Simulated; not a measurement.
# AlH (SMILES [AlH]): PBE0/3-21G

Aim: the electronic atomisation energy of AlH at PBE0/3-21G, from 3 runs. 

The results are computed with an electronic-structure code.

45 further runs of the same task are left out: 45 set aside as unsound or not needed.

## (1) The structure to begin with

AlH: 2 atoms, total charge 0, spin state singlet. As SMILES, `[AlH]`. The coordinates come from a PBE0-D4/def2-TZVP relaxation.

Bond lengths: Al1–H2 1.665 Å.

## (2) A single-point energy at PBE0/3-21G

The input, run.yaml:

```yaml
crystal:
  periodic: [false, false, false]
  atoms:
    - {symbol: Al, position_ang: [-0.000000, 0.000000, -0.025640]}
    - {symbol: H, position_ang: [0.000000, -0.000000, 1.639110]}
basis:
  gaussian:
    orbitals: 3-21G.json
hamiltonian:
  xc: pbe0
accuracy: high
```

The basis set 3-21G is read from a file made from the Basis Set Exchange's data (not shown).

Command:

```sh
$ dft run run.yaml --threads 1 --pin off --max-ram 3480MiB --events-out events.jsonl --progress --plain --runs-dir runs
```

What it wrote:

```text
Warning: RAYON_NUM_THREADS=1 ignored (pool sized by the plan → 1); use --threads N
Functional definition: PBE0
  name "PBE0"
  parameter a = 0.25
  parameter kappa = 0.804
  parameter beta = 0.06672455060314922
  exchange = (1 - a)*pbe_x(kappa = kappa, mu = beta*pi^2/3) + a*exact_x
  correlation = pbe_c(beta = beta)
280 factors; integrals over basis functions are off by at most 2.6e-9 eV
mean field evaluation 1: about -6571.5469 eV, gradient 7.2e0 eV
mean field evaluation 2: about -6571.7316 eV, gradient 3.6e0 eV
mean field evaluation 4: about -6571.8079 eV, gradient 2.5e-1 eV
mean field evaluation 8: about -6571.8062 eV, gradient 1.8e-3 eV
mean field evaluation 16: about -6571.8062 eV, gradient 7.4e-9 eV
mean field -6571.80622553 eV, -241.5094242581 hartree, gradient 3.4e-9 eV, S^2 0.000000; 0 other end points of the search recorded, 0 dependent functions left out
reference -6571.80622732 eV, -241.5094243236 hartree; 7, 7 occupied and 8, 8 virtual orbitals, 280 factors
Total energy: -6571.80622732 eV, -241.5094243236 hartree
```

Run time: 0.38 s. Hardware: 1 thread of Arm Neoverse V2, shared host.

## (3) The Al atom

The input, molecule.yaml:

```yaml
crystal:
  periodic: [false, false, false]
  atoms:
    - symbol: Al
      position_ang: [0.000000, 0.000000, 0.000000]
basis:
  gaussian:
    orbitals: 3-21G.json
magnetization:
  spin_polarized: true
  initial_magnetization: 1
accuracy: high
hamiltonian:
  xc: pbe0
```

The basis set 3-21G is read from a file made from the Basis Set Exchange's data (not shown).

Command:

```sh
$ dft run molecule.yaml --threads 1 --pin off --max-ram 3480MiB --events-out events.jsonl --progress --plain --runs-dir runs
```

What it wrote (excerpt; [...] marks lines left out):

```text
Warning: RAYON_NUM_THREADS=1 ignored (pool sized by the plan → 1); use --threads N
[... 7 set-up lines as earlier in the session ...]
79 factors; integrals over basis functions are off by at most 3.6e-9 eV
mean field evaluation 1: about -6555.4692 eV, gradient 6.4e-1 eV
mean field evaluation 2: about -6555.4770 eV, gradient 1.1e-1 eV
mean field evaluation 4: about -6555.4743 eV, gradient 1.4e-2 eV
mean field evaluation 8: about -6555.4743 eV, gradient 1.2e-4 eV
mean field evaluation 16: about -6555.4762 eV, gradient 7.9e-1 eV
mean field evaluation 32: about -6555.4743 eV, gradient 3.7e-3 eV
mean field -6555.47426095 eV, -240.9092356300 hartree, gradient 3.9e-9 eV, S^2 0.750083; 1 other end points of the search recorded, 0 dependent functions left out
reference -6555.47426239 eV, -240.9092356827 hartree; 7, 6 occupied and 6, 7 virtual orbitals, 79 factors
Total energy: -6555.47426239 eV, -240.9092356827 hartree
```

Run time: 0.86 s. Hardware: 1 thread of Arm Neoverse V2, shared host.

## (4) The H atom

The input, input.yaml:

```yaml
crystal:
  periodic: [false, false, false]
  atoms:
    - symbol: H
      position_ang: [0.000000, 0.000000, 0.000000]
basis:
  gaussian:
    orbitals: 3-21G.json
accuracy: high
hamiltonian:
  xc: pbe0
magnetization:
  spin_polarized: true
  initial_magnetization: 1
```

The basis set 3-21G is read from a file made from the Basis Set Exchange's data (not shown).

Command:

```sh
$ dft run input.yaml --threads 1 --pin off --max-ram 3480MiB --events-out events.jsonl --progress --plain --runs-dir runs
```

What it wrote (excerpt; [...] marks lines left out):

```text
Warning: RAYON_NUM_THREADS=1 ignored (pool sized by the plan → 1); use --threads N
[... 7 set-up lines as earlier in the session ...]
3 factors; integrals over basis functions are off by at most 1.3e-8 eV
mean field evaluation 1: about -13.5068 eV, gradient 4.4e-1 eV
mean field evaluation 2: about -13.5084 eV, gradient 3.7e-2 eV
mean field evaluation 4: about -13.5078 eV, gradient 3.0e-5 eV
mean field evaluation 8: about -13.5078 eV, gradient 2.2e-10 eV
mean field -13.50777999 eV, -0.4964017588 hartree, gradient 2.1e-9 eV, S^2 0.750000; 0 other end points of the search recorded, 0 dependent functions left out
reference -13.50778070 eV, -0.4964017850 hartree; 1, 0 occupied and 1, 2 virtual orbitals, 3 factors
Total energy: -13.50778070 eV, -0.4964017850 hartree
```

It took 0.1 s on 1 thread of Arm Neoverse V2, shared host.

## (5) Summary of results

Level: PBE0/3-21G.

```
                     quantity          value
       molecule: total energy  -241.50942 Eh
        Al atom: total energy  -240.90924 Eh
                Al atom: ⟨S²⟩          0.750
         H atom: total energy    -0.49640 Eh
                 H atom: ⟨S²⟩          0.750
electronic atomisation energy       2.824 eV
```

**Reading.** Taking the molecule apart into free atoms costs 2.82 eV (65 kcal/mol), before zero-point energy and without spin-orbit coupling. The basis has no polarisation functions, which makes bonds too weak.
